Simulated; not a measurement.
**CH3BrTe: an energy map over bond length C2–Te3 and angle Te3–C2–Br1**

A grid of calculations on CH3BrTe, SMILES BrC[TeH], to see where the energy is lowest and how it rises around there.

The runs use an electronic-structure code; RKS PBE-D4/def2-TZVP.

## Step 1: Where the work starts

SMILES `BrC[TeH]`, 6 atoms, charge 0, spin multiplicity 1.

Atoms are counted from 1 here; the program's logs count them from 0.

Bond lengths: Br1–C2 1.943 Å, C2–Te3 2.192 Å, C2–H4 1.103 Å, C2–H5 1.103 Å, Te3–H6 1.688 Å. Angles: Br1–C2–Te3 109.4°, Br1–C2–H4 107.9°, Br1–C2–H5 107.9°, Te3–C2–H4 110.1°, Te3–C2–H5 110.1°, H4–C2–H5 111.4°, C2–Te3–H6 92.0°.

Coordinates:

```mol
CH3BrTe
  3D, bonds by distance, orders not assigned

  6  5  0  0  0  0  0  0  0  0999 V2000
   -2.0805    0.0860   -0.9405 Br  0  0
   -0.2039   -0.1031   -0.4734 C   0  0
    0.0880    0.4730    1.6210 Te  0  0
    0.0770   -1.1600   -0.6177 H   0  0
    0.3783    0.5615   -1.1337 H   0  0
    1.7412    0.1426    1.5444 H   0  0
  1  2  8  0
  2  3  8  0
  2  4  8  0
  2  5  8  0
  3  6  8  0
M  END
```

This geometry comes from a loose relaxation at PBE in a small basis, which is not shown.

## Step 2: Relaxing the molecule

File input.yaml:

```yaml
crystal:
  periodic: [false, false, false]
  atoms:
    - { symbol: Br, position_ang: [-2.08053, 0.085955, -0.940478] }
    - { symbol: C, position_ang: [-0.203918, -0.103092, -0.473448] }
    - { symbol: Te, position_ang: [0.088015, 0.472984, 1.62099] }
    - { symbol: H, position_ang: [0.076978, -1.159962, -0.617711] }
    - { symbol: H, position_ang: [0.378295, 0.561522, -1.133737] }
    - { symbol: H, position_ang: [1.74116, 0.142594, 1.544385] }
basis:
  gaussian: { orbitals: def2-TZVP }
hamiltonian:
  xc: pbe
  dispersion: d4
output:
  forces: true
relax:
  f_tol: 0.003
  max_steps: 120
```

Command:

```bash
$ dft run input.yaml --threads 1 --pin off --max-ram 2560MiB --backend cpu --events-out ev --progress --plain --runs-dir out
```

The program printed, cut to the lines that bear on the results:

```text
Warning: RAYON_NUM_THREADS=1 ignored (pool sized by the plan → 1); use --threads N
[...]
Functional definition: PBE
[...]
1074 factors; their error is unknown
[...]
mean field -78413.41826594 eV, -2881.6399707494 hartree, gradient 2.2e-5 eV, S^2 0.000000; 0 other end points of the search recorded, 0 dependent functions left out
[...]
reference -78413.41830166 eV, -2881.6399720622 hartree; 34, 34 occupied and 113, 113 virtual orbitals, 1074 factors
relax step   1: F+E_penalty+E_count = -78413.56533123 eV  Δ(F+E_penalty+E_count) = +0.000e0 eV  max|allowed force component| = 3.693e-1 eV/Å  Δτ_max = 0.0000 Å  (31 SCF iters, accepted)
[...]
relax step   5: F+E_penalty+E_count = -78413.57265414 eV  Δ(F+E_penalty+E_count) = -2.532e-4 eV  max|allowed force component| = 9.591e-3 eV/Å  Δτ_max = 0.0050 Å  (34 SCF iters, accepted)
[...]
relax step   6: F+E_penalty+E_count = -78413.57266523 eV  Δ(F+E_penalty+E_count) = -1.109e-5 eV  max|allowed force component| = 8.016e-4 eV/Å  Δτ_max = 0.0030 Å  (34 SCF iters, accepted)
1074 factors; their error is unknown
[...]
mean field -78413.42504565 eV, -2881.6402198992 hartree, gradient 9.8e-6 eV, S^2 0.000000; 1 other end points of the search recorded, 0 dependent functions left out
[...]
reference -78413.42508126 eV, -2881.6402212080 hartree; 34, 34 occupied and 113, 113 virtual orbitals, 1074 factors
Total energy: -78413.57270085 eV, -2881.6456461276 hartree
Atom 0 at    -2.074723     0.090652    -0.929028 Å, force     0.000016     0.000155     0.000112 eV/Å
Atom 1 at    -0.191570    -0.105921    -0.472328 Å, force     0.000015    -0.000328    -0.000802 eV/Å
Atom 2 at     0.085500     0.464934     1.604759 Å, force     0.000352    -0.000169     0.000334 eV/Å
Atom 3 at     0.072451    -1.155311    -0.619479 Å, force    -0.000035     0.000243     0.000143 eV/Å
Atom 4 at     0.374818     0.556332    -1.130500 Å, force     0.000080    -0.000198     0.000380 eV/Å
Atom 5 at     1.733525     0.149315     1.546576 Å, force    -0.000428     0.000297    -0.000168 eV/Å
Dipole moment:     0.291889    -0.071965    -0.067564 e Å
```

Run time: 20 s. Hardware: 1 thread of Intel Xeon 6975P-C (Granite Rapids), shared host; peak memory 0.29 GiB.

Step by step:

```
step  energy from step 1 (eV)  largest force component (eV/Å)
   1                   0.0000                          0.3693
   2                  -0.0063                          0.1425
   3                  -0.0071                          0.0577
   4                  -0.0069                          0.0693
   5                  -0.0073                          0.0096
   6                  -0.0073                          0.0008
```

Close pairs (by a distance rule), those that changed most:

```
  bond  before (Å)  after (Å)  change (Å)
C2–Te3       2.192      2.172      -0.020
 C2–H4       1.103      1.092      -0.011
 C2–H5       1.103      1.092      -0.011
Te3–H6       1.688      1.679      -0.009
Br1–C2       1.943      1.948      +0.005
```

## Step 3: Setting up the map

The axes are (1) bond length C2–Te3: 13 values from 1.868 to 3.041 Å; (2) angle Te3–C2–Br1: 13 values from 83.7 to 133.7 °.

Nothing else is relaxed (all other coordinates rigid). Energies count from the relaxed molecule at the same level. Points are written as (first, second).

Of the runs on the grid, 3 are shown in the steps below; the others differ only in the two coordinates.

## Step 4: The run at (2.063 Å, 125.4°)

File input.yaml:

```yaml
crystal:
  periodic: [false, false, false]
  atoms:
    - { symbol: Br, position_ang: [-2.074723, 0.090652, -0.929028] }
    - { symbol: C, position_ang: [-0.19157, -0.105921, -0.472328] }
    - { symbol: Te, position_ang: [0.639202, 0.297713, 1.372358] }
    - { symbol: H, position_ang: [0.072451, -1.155311, -0.619479] }
    - { symbol: H, position_ang: [0.374818, 0.556332, -1.1305] }
    - { symbol: H, position_ang: [2.1766, -0.135415, 0.854868] }
basis:
  gaussian: { orbitals: def2-TZVP }
hamiltonian:
  xc: pbe
  dispersion: d4
output:
  forces: true
```

Command:

```bash
$ dft run input.yaml --threads 1 --pin off --max-ram 2560MiB --backend cpu --events-out ev --progress --plain --runs-dir out
```

The program printed, cut to the lines that bear on the results:

```text
Warning: RAYON_NUM_THREADS=1 ignored (pool sized by the plan → 1); use --threads N
[...]
Functional definition: PBE
[...]
1074 factors; their error is unknown
[...]
mean field -78413.10183661 eV, -2881.6283421859 hartree, gradient 6.2e-5 eV, S^2 0.000000; 0 other end points of the search recorded, 0 dependent functions left out
[...]
reference -78413.10187288 eV, -2881.6283435191 hartree; 34, 34 occupied and 113, 113 virtual orbitals, 1074 factors
Total energy: -78413.24727363 eV, -2881.6336868978 hartree
Atom 0 at    -2.074723     0.090652    -0.929028 Å, force     0.284504     0.100581     0.507551 eV/Å
Atom 1 at    -0.191570    -0.105921    -0.472328 Å, force     0.129419    -0.544502    -1.750683 eV/Å
Atom 2 at     0.639202     0.297713     1.372358 Å, force     0.174839     0.683720     2.391898 eV/Å
Atom 3 at     0.072451    -1.155311    -0.619479 Å, force    -0.213712     0.004931    -0.521293 eV/Å
Atom 4 at     0.374818     0.556332    -1.130500 Å, force    -0.253272    -0.214388    -0.455871 eV/Å
Atom 5 at     2.176600    -0.135415     0.854868 Å, force    -0.121777    -0.030342    -0.171602 eV/Å
Dipole moment:     0.253106    -0.083466    -0.129332 e Å
```

It took 2.3 s on 1 thread of Intel Xeon 6975P-C (Granite Rapids), shared host; peak memory 0.18 GiB.

On the map this point reads 31 kJ/mol.

## Step 5: Point (2.161 Å, 108.7°)

File input.yaml:

```yaml
crystal:
  periodic: [false, false, false]
  atoms:
    - { symbol: Br, position_ang: [-2.074723, 0.090652, -0.929028] }
    - { symbol: C, position_ang: [-0.19157, -0.105921, -0.472328] }
    - { symbol: Te, position_ang: [0.083094, 0.462287, 1.594462] }
    - { symbol: H, position_ang: [0.072451, -1.155311, -0.619479] }
    - { symbol: H, position_ang: [0.374818, 0.556332, -1.1305] }
    - { symbol: H, position_ang: [1.731189, 0.146888, 1.537057] }
basis:
  gaussian: { orbitals: def2-TZVP }
hamiltonian:
  xc: pbe
  dispersion: d4
output:
  forces: true
```

Command:

```bash
$ dft run input.yaml --threads 1 --pin off --max-ram 2560MiB --backend cpu --events-out ev --progress --plain --runs-dir out
```

The program printed, cut to the lines that bear on the results:

```text
Warning: RAYON_NUM_THREADS=1 ignored (pool sized by the plan → 1); use --threads N
[...]
Functional definition: PBE
[...]
1074 factors; their error is unknown
[...]
mean field -78413.42404570 eV, -2881.6401831518 hartree, gradient 2.3e-5 eV, S^2 0.000000; 0 other end points of the search recorded, 0 dependent functions left out
[...]
reference -78413.42408128 eV, -2881.6401844593 hartree; 34, 34 occupied and 113, 113 virtual orbitals, 1074 factors
Total energy: -78413.57194489 eV, -2881.6456183466 hartree
Atom 0 at    -2.074723     0.090652    -0.929028 Å, force    -0.010754    -0.000029    -0.006939 eV/Å
Atom 1 at    -0.191570    -0.105921    -0.472328 Å, force    -0.000518    -0.030137    -0.100931 eV/Å
Atom 2 at     0.083094     0.462287     1.594462 Å, force     0.014315     0.037193     0.133828 eV/Å
Atom 3 at     0.072451    -1.155311    -0.619479 Å, force    -0.001940    -0.000146    -0.014427 eV/Å
Atom 4 at     0.374818     0.556332    -1.130500 Å, force    -0.002979    -0.007045    -0.012289 eV/Å
Atom 5 at     1.731189     0.146888     1.537057 Å, force     0.001876     0.000164     0.000758 eV/Å
Dipole moment:     0.291625    -0.072472    -0.069416 e Å
```

Run time: 2.4 s. Hardware: 1 thread of Intel Xeon 6975P-C (Granite Rapids), shared host; peak memory 0.18 GiB.

Energy on the map's scale: 0.07 kJ/mol.

## Step 6: Point (2.747 Å, 96.2°)

File input.yaml:

```yaml
crystal:
  periodic: [false, false, false]
  atoms:
    - { symbol: Br, position_ang: [-2.074723, 0.090652, -0.929028] }
    - { symbol: C, position_ang: [-0.19157, -0.105921, -0.472328] }
    - { symbol: Te, position_ang: [-0.43202, 0.715514, 2.137929] }
    - { symbol: H, position_ang: [0.072451, -1.155311, -0.619479] }
    - { symbol: H, position_ang: [0.374818, 0.556332, -1.1305] }
    - { symbol: H, position_ang: [1.207967, 0.50594, 2.430346] }
basis:
  gaussian: { orbitals: def2-TZVP }
hamiltonian:
  xc: pbe
  dispersion: d4
output:
  forces: true
```

Command:

```bash
$ dft run input.yaml --threads 1 --pin off --max-ram 2560MiB --backend cpu --events-out ev --progress --plain --runs-dir out
```

The program printed, cut to the lines that bear on the results:

```text
Warning: RAYON_NUM_THREADS=1 ignored (pool sized by the plan → 1); use --threads N
[...]
Functional definition: PBE
[...]
1074 factors; their error is unknown
[...]
mean field -78412.31123878 eV, -2881.5992882517 hartree, gradient 3.8e-5 eV, S^2 0.000000; 0 other end points of the search recorded, 0 dependent functions left out
[...]
reference -78412.31127575 eV, -2881.5992896101 hartree; 34, 34 occupied and 113, 113 virtual orbitals, 1074 factors
Total energy: -78412.45520845 eV, -2881.6045790396 hartree
Atom 0 at    -2.074723     0.090652    -0.929028 Å, force     0.246685    -0.109760    -0.221509 eV/Å
Atom 1 at    -0.191570    -0.105921    -0.472328 Å, force    -1.187931     0.532506     1.080263 eV/Å
Atom 2 at    -0.432020     0.715514     2.137929 Å, force     0.744292    -0.773395    -2.148125 eV/Å
Atom 3 at     0.072451    -1.155311    -0.619479 Å, force     0.083183    -0.061125     0.640751 eV/Å
Atom 4 at     0.374818     0.556332    -1.130500 Å, force     0.158968     0.363204     0.514333 eV/Å
Atom 5 at     1.207967     0.505940     2.430346 Å, force    -0.045197     0.048571     0.134286 eV/Å
Dipole moment:     0.253943    -0.060059    -0.050121 e Å
```

It took 2.2 s on 1 thread of Intel Xeon 6975P-C (Granite Rapids), shared host; peak memory 0.18 GiB.

That is 108 kJ/mol from the zero.

## Step 7: Energy over the grid

169 points were computed. Energies in kJ/mol, from the relaxed molecule at the same level:

```csv
"angle Te3–C2–Br1 (°) ↓, bond length C2–Te3 (Å) →",1.868,1.966,2.063,2.161,2.259,2.356,2.454,2.552,2.650,2.747,2.845,2.943,3.041
133.7,153,90,57,43,41,48,60,76,93,111,129,147,164
129.6,136,75,43,30,30,38,51,68,86,104,123,142,159
125.4,121,62,31,20,20,30,44,61,80,99,119,138,156
121.2,109,51,22,11,13,23,38,56,75,95,115,135,153
117.1,100,44,15,5,8,19,34,53,73,93,113,133,152
112.9,94,38,10,1,5,16,32,51,72,92,113,133,152
108.7,91,36,9,0,4,16,33,52,72,93,114,134,153
104.6,91,36,9,1,6,18,35,54,75,96,117,137,155
100.4,96,40,14,6,10,22,40,59,80,101,121,141,160
96.2,106,49,22,13,18,30,47,66,87,108,128,148,166
92.1,121,63,34,25,28,40,57,76,97,117,137,156,174
87.9,146,84,53,42,44,55,71,89,110,130,149,168,185
83.7,183,116,80,66,65,74,89,107,126,145,164,182,198
```

The dipole moment (D) at each point:

```tsv
angle Te3–C2–Br1 (°) ↓, bond length C2–Te3 (Å) →	1.868	1.966	2.063	2.161	2.259	2.356	2.454	2.552	2.650	2.747	2.845	2.943	3.041
133.7	1.43	1.38	1.34	1.32	1.29	1.26	1.22	1.19	1.17	1.16	1.18	1.21	1.26
129.6	1.47	1.42	1.38	1.36	1.33	1.29	1.25	1.21	1.18	1.17	1.18	1.21	1.26
125.4	1.50	1.45	1.42	1.40	1.36	1.32	1.28	1.24	1.20	1.19	1.19	1.21	1.25
121.2	1.53	1.48	1.46	1.43	1.40	1.36	1.31	1.26	1.22	1.20	1.20	1.21	1.25
117.1	1.54	1.50	1.48	1.46	1.43	1.39	1.34	1.29	1.24	1.21	1.20	1.22	1.25
112.9	1.54	1.51	1.49	1.48	1.45	1.41	1.37	1.31	1.26	1.23	1.21	1.22	1.25
108.7	1.53	1.50	1.49	1.48	1.46	1.43	1.39	1.34	1.29	1.24	1.22	1.22	1.25
104.6	1.50	1.48	1.47	1.47	1.46	1.44	1.40	1.35	1.30	1.26	1.23	1.23	1.25
100.4	1.47	1.43	1.43	1.44	1.44	1.43	1.41	1.37	1.32	1.27	1.24	1.23	1.24
96.2	1.42	1.38	1.37	1.38	1.39	1.40	1.39	1.36	1.32	1.28	1.24	1.23	1.24
92.1	1.40	1.32	1.29	1.29	1.31	1.33	1.34	1.33	1.31	1.27	1.24	1.22	1.23
87.9	1.42	1.29	1.22	1.20	1.20	1.23	1.26	1.27	1.27	1.25	1.22	1.21	1.21
83.7	1.51	1.33	1.20	1.11	1.08	1.09	1.12	1.16	1.18	1.19	1.18	1.17	1.18
```

## Step 8: Outcome

```
               quantity                                                                            value
           lowest point                                                   (2.161 Å, 108.7°), 0.07 kJ/mol
 highest computed point                                    (3.041 Å, 83.7°), 198 kJ/mol above the lowest
      dipole moment (D)  1.08 at (2.259 Å, 83.7°) to 1.54 at (1.868 Å, 112.9°); 1.48 at the lowest point
time for the whole task                                                 7.4 min on 1 thread, shared host
```

**Reading.** The lowest computed point is at (2.161 Å, 108.7°), 0.07 kJ/mol from the relaxed molecule at the same level. The grid is coarse, so the lowest point of the scanned range may lie between grid points; coordinates that were held can hide deeper minima. The grid shows no other well, apart from its symmetry copies. The highest computed point, (3.041 Å, 83.7°), lies 198 kJ/mol above the lowest. Round the minimum the two coordinates are nearly uncoupled.
